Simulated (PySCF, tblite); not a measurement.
**C₈H₁₂BF: geometry, infrared bands and NMR shifts**

Wanted: the infrared bands and NMR shifts of C₈H₁₂BF (`B[C@@]1(C)[C@H](F)C[C@H]1C#CC`), by calculation.

The runs use tblite 0.8.0 and PySCF 2.14.0, with density-fitted response routines of our own; the level of theory stands in each step. All values are computed, except where a source is named. Atoms are numbered from 0 throughout.

## (1) The molecule as given

22 atoms, charge 0, multiplicity 1; geometry from: force field or distance geometry start.

Bonds of the start (Å): B0–C1 1.57, C1–C2 1.53, C1–C3 1.53, C3–F4 1.37, C3–C5 1.53, C5–C6 1.53, C6–C7 1.47, C7–C8 1.19, C8–C9 1.47, C6–C1 1.49, B0–H10 1.21, B0–H11 1.20, C2–H12 1.12, C2–H13 1.11, C2–H14 1.09, C3–H15 1.11, C5–H16 1.11, C5–H17 1.09, C6–H18 1.12, C9–H19 1.13, C9–H20 1.12, C9–H21 1.09.

## (2) Optimising the geometry with GFN2-xTB

What the job is given:

```
{"job": {"kind": "relax", "xc": "GFN2-xTB", "basis": "xTB"}, "charge": 0, "multiplicity": 1}
B     -1.057000     0.578700     1.538400
C     -1.118000    -0.191200     0.174400
C     -2.302300    -1.150500     0.118400
C     -1.158600     0.692500    -1.076300
F     -2.429900     0.875600    -1.548700
C     -0.372200    -0.439300    -1.736400
C      0.132600    -0.816700    -0.339400
C      1.395500    -0.160600     0.030100
C      2.423400     0.376100     0.304100
C      3.685700     1.035200     0.656800
H     -2.095800     1.109600     1.866100
H     -0.456500     0.064800     2.435800
H     -2.861700    -1.013000    -0.841800
H     -2.990000    -0.996000     0.973200
H     -1.870000    -2.150400     0.206300
H     -0.579000     1.605900    -0.837700
H      0.396600     0.037800    -2.379500
H     -1.045200    -1.175700    -2.183300
H      0.182500    -1.933900    -0.280000
H      3.942500     1.857700    -0.069500
H      4.539900     0.315600     0.546100
H      3.627300     1.497500     1.640500
```

Run with:

```
> OMP_NUM_THREADS=1 python probes_run.py task.json out
```

One launch serves the whole session: the jobs run in the order shown.

Log:

```text
step      E/eV     max force
  0    -791.69929    2.619
  1    -792.03029    4.066
  2    -792.16974    4.264
  3    -792.41356    0.845
  4    -792.53277    0.819
  5    -792.60619    0.753
  6    -792.62605    0.314
  7    -792.64004    0.247
  8    -792.64744    0.308
  9    -792.65392    0.170
 10    -792.65824    0.143
 11    -792.66228    0.213
 12    -792.66544    0.219
 13    -792.66800    0.110
 14    -792.67030    0.109
 15    -792.67288    0.155
 16    -792.67574    0.198
 17    -792.67853    0.137
 18    -792.68115    0.120
 19    -792.68395    0.126
 20    -792.68707    0.188
 21    -792.69036    0.167
 22    -792.69368    0.146
 23    -792.69708    0.134
 24    -792.70064    0.176
 25    -792.70404    0.174
 26    -792.70668    0.113
 27    -792.70876    0.104
 28    -792.71082    0.113
 29    -792.71301    0.141
 30    -792.71554    0.171
 31    -792.71875    0.169
 32    -792.72293    0.147
 33    -792.72802    0.205
 34    -792.73315    0.202
 35    -792.73684    0.151
 36    -792.73914    0.112
 37    -792.74126    0.117
 38    -792.74340    0.150
 39    -792.74413    0.182
 40    -792.74670    0.114
 41    -792.74816    0.089
 42    -792.74989    0.093
 43    -792.75136    0.099
 44    -792.75385    0.126
 45    -792.75726    0.156
 46    -792.76212    0.184
 47    -792.76749    0.189
 48    -792.76872    0.269
 49    -792.77415    0.169
 50    -792.77637    0.123
 51    -792.78054    0.102
 52    -792.78206    0.097
 53    -792.78487    0.101
 54    -792.78731    0.112
 55    -792.79016    0.119
 56    -792.79303    0.119
 57    -792.79590    0.124
 58    -792.79854    0.133
 59    -792.80095    0.124
 60    -792.80293    0.081
 61    -792.80372    0.144
 62    -792.80520    0.079
 63    -792.80591    0.052
 64    -792.80716    0.084
 65    -792.80785    0.076
 66    -792.80842    0.044
 67    -792.80872    0.038
 68    -792.80898    0.046
 69    -792.80929    0.044
 70    -792.80965    0.041
 71    -792.80999    0.044
 72    -792.81029    0.038
 73    -792.81057    0.033
 74    -792.81084    0.038
 75    -792.81106    0.031
 76    -792.81123    0.031
 77    -792.81138    0.030
 78    -792.81152    0.019
 79    -792.81164    0.021
 80    -792.81172    0.020
 81    -792.81177    0.018
 82    -792.81182    0.015
 83    -792.81188    0.022
 84    -792.81195    0.024
 85    -792.81201    0.015
 86    -792.81207    0.014
 87    -792.81212    0.023
 88    -792.81218    0.028
 89    -792.81228    0.027
 90    -792.81239    0.024
 91    -792.81247    0.018
 92    -792.81254    0.025
 93    -792.81262    0.030
 94    -792.81273    0.028
 95    -792.81286    0.026
 96    -792.81298    0.019
 97    -792.81308    0.025
 98    -792.81318    0.029
 99    -792.81334    0.031
100    -792.81362    0.043
101    -792.81395    0.079
102    -792.81435    0.057
103    -792.81471    0.047
104    -792.81519    0.044
105    -792.81550    0.048
106    -792.81605    0.052
107    -792.81623    0.179
108    -792.81657    0.036
109    -792.81673    0.076
110    -792.81693    0.070
111    -792.81712    0.035
112    -792.81724    0.017
113    -792.81732    0.026
114    -792.81738    0.025
115    -792.81743    0.016
116    -792.81748    0.013
117    -792.81753    0.020
118    -792.81758    0.022
119    -792.81763    0.016
120    -792.81767    0.013
121    -792.81770    0.012
122    -792.81773    0.011
123    -792.81776    0.012
124    -792.81780    0.014
125    -792.81783    0.014
126    -792.81785    0.011
127    -792.81787    0.011
128    -792.81789    0.009
```

Hardware: 1 thread of Arm Neoverse N1, shared host.

Relaxation path: (not every step is listed)

| step | energy from step 0 (eV) | largest force (eV/Å) |
| --- | --- | --- |
| 0 | 0.0000 | 2.6192 |
| 1 | -0.3310 | 4.0662 |
| 2 | -0.4705 | 4.2643 |
| 3 | -0.7143 | 0.8450 |
| 4 | -0.8335 | 0.8187 |
| 5 | -0.9069 | 0.7525 |
| 6 | -0.9268 | 0.3137 |
| 7 | -0.9407 | 0.2466 |
| 8 | -0.9481 | 0.3081 |
| 19 | -0.9847 | 0.1255 |
| 30 | -1.0163 | 0.1707 |
| 41 | -1.0489 | 0.0888 |
| 52 | -1.0828 | 0.0972 |
| 63 | -1.1066 | 0.0523 |
| 74 | -1.1115 | 0.0381 |
| 85 | -1.1127 | 0.0152 |
| 96 | -1.1137 | 0.0186 |
| 107 | -1.1169 | 0.1786 |
| 118 | -1.1183 | 0.0225 |
| 123 | -1.1185 | 0.0115 |
| 124 | -1.1185 | 0.0142 |
| 125 | -1.1185 | 0.0142 |
| 126 | -1.1186 | 0.0110 |
| 127 | -1.1186 | 0.0107 |
| 128 | -1.1186 | 0.0093 |

Distances of close pairs at the start and the end, largest changes first:

| bond | before (Å) | after (Å) | change (Å) |
| --- | --- | --- | --- |
| C1–C6 | 1.490 | 1.574 | +0.084 |
| B0–H10 | 1.212 | 1.168 | -0.044 |
| C9–H19 | 1.127 | 1.090 | -0.037 |
| C9–H20 | 1.122 | 1.090 | -0.032 |
| C2–H12 | 1.120 | 1.089 | -0.031 |
| B0–H11 | 1.196 | 1.167 | -0.028 |
| C6–H18 | 1.120 | 1.092 | -0.028 |
| C6–C7 | 1.470 | 1.446 | -0.024 |

The end geometry stands in the next job.

## (3) Vibrational analysis with GFN2-xTB

What the job is given:

```
{"job": {"kind": "ir", "xc": "GFN2-xTB", "basis": "xTB"}, "charge": 0, "multiplicity": 1}
B     -0.810336     0.583444     1.461228
C     -1.206559    -0.188848     0.147617
C     -2.219626    -1.315027     0.348192
C     -1.500518     0.627856    -1.134715
F     -2.748829     0.440785    -1.684309
C     -0.371557    -0.081426    -1.880896
C      0.096970    -0.719562    -0.556536
C      1.324787    -0.156909    -0.038740
C      2.363665     0.309523     0.338889
C      3.606479     0.870782     0.822703
H     -0.724234     1.748041     1.472144
H     -0.575545    -0.031875     2.425166
H     -2.380726    -1.863149    -0.578375
H     -3.175070    -0.901760     0.665182
H     -1.869652    -2.005139     1.112253
H     -1.375333     1.708364    -1.026145
H      0.352358     0.564891    -2.372528
H     -0.751991    -0.809017    -2.594464
H      0.173485    -1.808906    -0.571415
H      3.910504     1.705571     0.191179
H      4.390211     0.113308     0.806652
H      3.481106     1.228438     1.844501
```

Log:

```text
mode    cm-1     km/mol
  1      29.3      1.15
  2      33.2      0.01
  3      65.1      0.62
  4     108.4      1.47
  5     149.7      6.75
  6     198.3      0.17
  7     205.5      1.80
  8     230.6      1.32
  9     256.6      6.45
 10     268.3      0.78
 11     289.9      0.95
 12     323.4      0.80
 13     360.3      1.32
 14     376.4      5.23
 15     475.4      1.17
 16     524.5      9.61
 17     637.8      1.57
 18     740.0      4.46
 19     773.1     12.26
 20     810.0    130.52
 21     815.4     18.89
 22     928.3      3.72
 23     945.7     20.84
 24     975.1      7.04
 25     998.0     36.76
 26    1021.3      6.57
 27    1024.6      8.04
 28    1042.6      1.71
 29    1082.2     76.19
 30    1104.3      8.18
 31    1112.4      3.80
 32    1133.5      5.73
 33    1163.9     16.32
 34    1198.7     19.52
 35    1200.6     11.56
 36    1213.7     23.61
 37    1238.8      5.98
 38    1251.3     21.83
 39    1303.2     17.03
 40    1310.7     18.44
 41    1390.5      2.88
 42    1407.2      1.41
 43    1456.0      1.58
 44    1457.0      4.16
 45    1457.2      5.74
 46    1491.8      3.44
 47    1501.4      5.75
 48    2407.2      4.87
 49    2653.7     74.12
 50    2692.2    117.68
 51    2943.8     29.94
 52    2947.1     36.85
 53    2999.7     23.46
 54    3001.3     22.27
 55    3008.9     28.88
 56    3017.9     33.21
 57    3021.9      6.25
 58    3026.1     44.66
 59    3032.9     36.58
 60    3038.2     27.22
```

The strongest bands and the atoms that carry them (share of the mass-weighted mode):

| cm⁻¹ | km/mol | atoms |
| --- | --- | --- |
| 810 | 130.5 | H11 34 %, H10 33 %, B0 25 % |
| 998 | 36.8 | H18 19 %, C5 17 %, H17 14 % |
| 1082 | 76.2 | C3 37 %, H15 17 %, F4 15 % |
| 2654 | 74.1 | H10 54 %, H11 42 % |
| 2692 | 117.7 | H11 51 %, H10 38 %, B0 11 % |
| 2947 | 36.9 | H15 92 % |
| 3026 | 44.7 | H17 72 %, H12 15 % |
| 3033 | 36.6 | H14 44 %, H13 40 % |

## (4) NMR shieldings: PBE0/pcSseg-1

The job, as its differences from that of step 3:

```diff
@@ -1,2 +1,2 @@
-{"job": {"kind": "ir", "xc": "GFN2-xTB", "basis": "xTB"}, "charge": 0, "multiplicity": 1}
+{"job": {"kind": "nmr", "xc": "PBE0", "basis": "pcSseg-1"}, "charge": 0, "multiplicity": 1}
 B     -0.810336     0.583444     1.461228
```

With the program's defaults for keys left out, this is: GIAO PBE0/pcSseg-1 NMR shielding, non-relativistic, gas phase.

Log:

```text
coarse grid: 18304 points
cycle   1  E = -435.9511231819  dE =  1.277e+00  |g| = 5.770e-01  |ddm| = 4.638e+00
cycle   2  E = -435.9403980790  dE =  1.073e-02  |g| = 6.810e-01  |ddm| = 1.163e+00
cycle   3  E = -436.0216644719  dE = -8.127e-02  |g| = 9.100e-02  |ddm| = 5.793e-01
cycle   4  E = -436.0228681572  dE = -1.204e-03  |g| = 3.875e-02  |ddm| = 1.155e-01
cycle   5  E = -436.0231482550  dE = -2.801e-04  |g| = 1.598e-02  |ddm| = 4.986e-02
cycle   6  E = -436.0232025415  dE = -5.429e-05  |g| = 6.006e-03  |ddm| = 1.674e-02
cycle   7  E = -436.0232108951  dE = -8.354e-06  |g| = 1.177e-03  |ddm| = 5.160e-03
final grid: 176944 points
cycle   8  E = -436.0904285699  dE = -6.069e-05  |g| = 1.020e-02  |ddm| = 8.038e-02
cycle   9  E = -436.0904131651  dE =  1.540e-05  |g| = 1.356e-02  |ddm| = 2.490e-02
cycle  10  E = -436.0904540646  dE = -4.090e-05  |g| = 1.598e-03  |ddm| = 1.386e-02
cycle  11  E = -436.0904545235  dE = -4.589e-07  |g| = 4.243e-04  |ddm| = 1.655e-03
cycle  12  E = -436.0904545485  dE = -2.499e-08  |g| = 2.584e-04  |ddm| = 5.044e-04
cycle  13  E = -436.0904545642  dE = -1.573e-08  |g| = 4.635e-05  |ddm| = 2.256e-04
cycle  14  E = -436.0904545647  dE = -4.497e-10  |g| = 1.284e-05  |ddm| = 5.693e-05
converged SCF energy = -436.0904545647

GIAO shielding tensors (ppm)
atom      isotropic    diamagn.    paramagn.     s11        s22        s33       span
  0 B       14.489     192.560    -178.072    -55.410    -22.281    121.157    176.567
  1 C      141.582     253.885    -112.303    120.673    135.677    168.398     47.725
  2 C      167.884     243.971     -76.087    159.143    164.002    180.505     21.363
  3 C       90.551     249.942    -159.390     55.889     74.764    141.001     85.112
  4 F      375.074     469.308     -94.234    330.166    391.926    403.131     72.965
  5 C      149.402     252.321    -102.919    131.187    139.536    177.483     46.297
  6 C      160.227     248.995     -88.767    141.825    160.351    178.506     36.681
  7 C      102.730     260.683    -157.953      6.487     19.065    282.638    276.151
  8 C      103.421     270.823    -167.402     22.759     26.150    261.353    238.594
  9 C      182.422     254.747     -72.325    174.849    175.328    197.089     22.240
 10 H       23.976      31.595      -7.619     15.777     26.760     29.390     13.614
 11 H       24.037      31.586      -7.549     15.533     27.491     29.087     13.555
 12 H       30.233      30.243      -0.010     26.088     29.611     34.999      8.912
 13 H       30.577      28.827       1.750     25.870     28.062     37.800     11.931
 14 H       30.347      29.982       0.365     25.992     28.471     36.578     10.586
 15 H       25.923      32.163      -6.240     21.294     27.197     29.280      7.987
 16 H       29.231      31.075      -1.843     25.978     27.871     33.845      7.867
 17 H       29.004      30.948      -1.944     26.444     27.105     33.464      7.020
 18 H       29.209      32.326      -3.117     24.587     30.015     33.026      8.439
 19 H       29.869      29.335       0.534     24.509     28.305     36.793     12.284
 20 H       29.810      27.450       2.360     24.541     27.901     36.990     12.449
 21 H       29.874      30.616      -0.742     24.571     28.486     36.564     11.993
```

Run time: 93 s. Hardware: 1 thread of Arm Neoverse N1, shared host; peak memory 1.1 GiB.

The references, computed at this level on geometries of the same kind, shield at (ppm): 1H TMS 31.72, 13C TMS 186.9, 19F CFCl3 170.9, 11B BF3·OEt2 100.1. Their shielding less the atom's gives the shift. The references are single molecules in the gas phase, so shifts against H2O, NH3, PH3, H3PO4 or CFCl3 are not on the usual liquid scales and can be off by tens of ppm. Atoms listed in one row are averaged.

| atoms | environment | σ (ppm) | δ (ppm) | δ scaled to CDCl3 |
| --- | --- | --- | --- | --- |
| C3 | sp3 CH bonded to F | 90.6 | 96.4 | 92.1 |
| C7 | alkyne carbon | 102.7 | 84.2 | 80.3 |
| C8 | alkyne carbon | 103.4 | 83.5 | 79.6 |
| C1 | fully substituted sp3 carbon bonded to B | 141.6 | 45.3 | 42.3 |
| C5 | sp3 CH2 in a ring | 149.4 | 37.5 | 34.7 |
| C6 | propargylic sp3 CH | 160.2 | 26.7 | 24.1 |
| C2 | methyl carbon | 167.9 | 19.0 | 16.7 |
| C9 | propargylic methyl carbon | 182.4 | 4.5 | 2.5 |
| H10, H11 | hydrogen on a boron bonded to C | 24.01 | 7.71 | – |
| H15 | hydrogen on an sp3 CH bonded to F | 25.92 | 5.79 | 5.57 |
| H17 | hydrogen on an sp3 CH2 in a ring | 29.00 | 2.71 | 2.66 |
| H18 | hydrogen on a propargylic sp3 CH | 29.21 | 2.51 | 2.47 |
| H16 | hydrogen on an sp3 CH2 in a ring | 29.23 | 2.49 | 2.45 |
| H19, H20, H21 | hydrogen on a propargylic methyl carbon | 29.85 | 1.87 | 1.86 |
| H12, H13, H14 | hydrogen on a methyl carbon | 30.39 | 1.33 | 1.36 |
| B0 | boron bonded to C, 2 H | 14.5 | 85.6 | – |
| F4 | fluorine on an sp3 carbon | 375.1 | -204.1 | – |

The scaled column applies a straight-line fit of computed shieldings to shifts measured in CDCl3, and one for carbons that bear F (root-mean-square error 0.16 ppm for H, 1.9 ppm for C).

The run also stored atomic charges by several schemes (e):

```
atoms  Mulliken    IAO  Hirshfeld  ESP fit
   B0      0.30   0.06       0.14     0.28
   C1     -0.66  -0.11      -0.05     0.13
   C2     -0.12  -0.41      -0.12    -0.59
   C3      0.32   0.18       0.06     0.26
   F4     -0.33  -0.33      -0.11    -0.28
   C5     -0.09  -0.28      -0.08    -0.29
   C6     -0.24  -0.11      -0.01     0.24
   C7      0.11  -0.09      -0.06    -0.53
   C8     -0.37  -0.05      -0.05     0.26
   C9     -0.19  -0.44      -0.10    -0.56
```

Mayer bond orders: B0–C1 0.92, C1–C2 1.01, C1–C3 0.95, C3–F4 0.88, C3–C5 1.06, C5–C6 1.03, C6–C7 1.00, C7–C8 2.56, C8–C9 1.24, C6–C1 0.92.

Ring of atoms C1, C3, C5, C6: NICS(0) -2.0, NICS(1) -0.8, NICS(1)zz 2.2 ppm (means of both faces).

## (5) Outcome

```
                                                              quantity                                              value
                             strongest single infrared mode (GFN2-xTB)                               810 cm⁻¹, 131 km/mol
                                          zero-point energy (GFN2-xTB)                                     109.9 kcal/mol
                                13C shifts against TMS (PBE0/pcSseg-1)  96.4, 84.2, 83.5, 45.3, 37.5, 26.7, 19.0, 4.5 ppm
1H shifts against TMS (PBE0/pcSseg-1, means over atoms taken as alike)       7.71, 5.79, 2.71, 2.51, 2.49, 1.87, 1.33 ppm
                           11B shifts against BF3·OEt2 (PBE0/pcSseg-1)                                           85.6 ppm
                              19F shifts against CFCl3 (PBE0/pcSseg-1)                                         -204.1 ppm
```

**Reading.** The optimisation took 128 steps and gained 1.119 eV; among the close pairs (by a distance rule), C1–C6 changed most, from 1.490 to 1.574 Å. All 60 modes are real, so the xTB geometry is a minimum. The strongest single mode, at 810 cm⁻¹, is spread over several atoms, H11, H10, B0 among them. GFN2-xTB is a fitted tight-binding method: band positions and strengths are rough. Its intensities can rank the bands wrongly. At PBE0/pcSseg-1: Shielding is most anisotropic at C7 (span 276 ppm, paramagnetic term -158 ppm).
